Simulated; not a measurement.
# ZrTa: a trial structure relaxed, part 3 of 3

The task: take a trial cell of ZrTa to zero force and stress.

DFT PBE, scalar-relativistic, plane waves, PAW.

### 6 Changed: hubbard.sites [{species: Ta, l: d, u_eff: 8.0}], hubbard.double_counting fll, occupations.method fermi_dirac, occupations.width 0.3

input.yaml

```yaml
crystal:
  lattice:
    - [2.9153501911, 0.0, 0.0]
    - [0.0, 2.9153501911, 0.0]
    - [0.0, 0.0, 4.8325548441]
  atoms:
    - { symbol: Zr, position: [0.0, 0.0, 0.0] }
    - { symbol: Ta, position: [0.5, 0.5, 0.5] }
basis:
  ecutwfc: 420
kpoints:
  mp_grid: { grid: [20, 20, 12] }
hamiltonian:
  xc: pbe
  hubbard: { sites: [{ species: Ta, l: d, u_eff: 8.0 }], double_counting: fll }
scf:
  occupations: { method: fermi_dirac, width: 0.3 }
output:
  forces: true
  eigenvalues: true
  stress: true
```

On the command line:

```sh
$ dft run input.yaml --threads 1 --pin off --max-ram 2560MiB --backend cpu --events-out ev --progress --plain --runs-dir out
```

Log, shortened:

```text
Warning: RAYON_NUM_THREADS=1 ignored (pool sized by the plan → 1); use --threads N
Zr: projections on atomic orbitals take those of the free atom [Ar 3d10] 4s2 4p6 4d2 5s2, of charge +0.00 (hamiltonian.pseudopotentials.projection_atoms); the dataset's partial waves leave at most 4.4e-6 of an orbital's norm unspanned inside its sphere
[...]
--- Stress (GPa, compression-positive) ---
       11.192110       0.000000       0.000000
        0.000000      11.192110       0.000000
        0.000000       0.000000      11.526390
  P = ⅓ Tr σ = 11.3035 GPa (113.035 kbar)
--- Band table (eV; the first three rows and the last of 462) ---
  k-point 0: bands = ["-51.9480", "-31.6292", "-18.7400", "-17.9733", "-17.9733", "-9.6954", "-9.1666", "-9.1666", "9.2545", "12.1195", "13.5494", "15.7533", "17.6333", "18.2207", "18.2207", "19.3113", "22.1337", "22.7621", "22.7621"]
[...]
Occupation matrices written to <dir>
```

It took 43 s on 1 thread of Arm Neoverse V2, shared host; peak memory 0.73 GiB.

```
    run     ending                                              energy change  pressure (GPa)  gap (eV)  force (eV/Å)  cycles     time
 step 5  converged                                                          0             0.0      0.00          0.00       -  1.9 min
variant  converged  +4.53 eV/atom (σ→0) (U changed: no physical gain or loss)            11.3      0.00          0.00      18     43 s
```

Changing the Hubbard U and smearing moves the energy by +4.53 eV/atom (σ→0 values), and the pressure goes from 0.0 to 11.3 GPa. The U term adds an energy of its own, so the shift says nothing about which run is better.

### 7 What came out

The summary covers parts 1 to 3. Changes of volume or cell count from the first structure of part 1.

```
                              quantity                                                                      value
symmetry at the end (tolerance 0.05 Å)                                               space group P4/mmm (No. 123)
                     conventional cell  a = 2.915 Å, b = 2.915 Å, c = 4.833 Å, α = 90.00°, β = 90.00°, γ = 90.00°
                                volume                                                              20.54 Å³/atom
              energy over the elements                                                              +0.21 eV/atom
                       gap on the mesh                                                               none (metal)
```

**Reading.** The space group P4/mmm (No. 123) is kept, and the volume per atom grows by 23.2 % from the first guess. With a positive formation energy it can't be a ground state. No finished test with a distortion of lower symmetry is shown, so the end may be a saddle point. The runs treat Ta without spin-orbit coupling. Other magnetic orders were not searched.
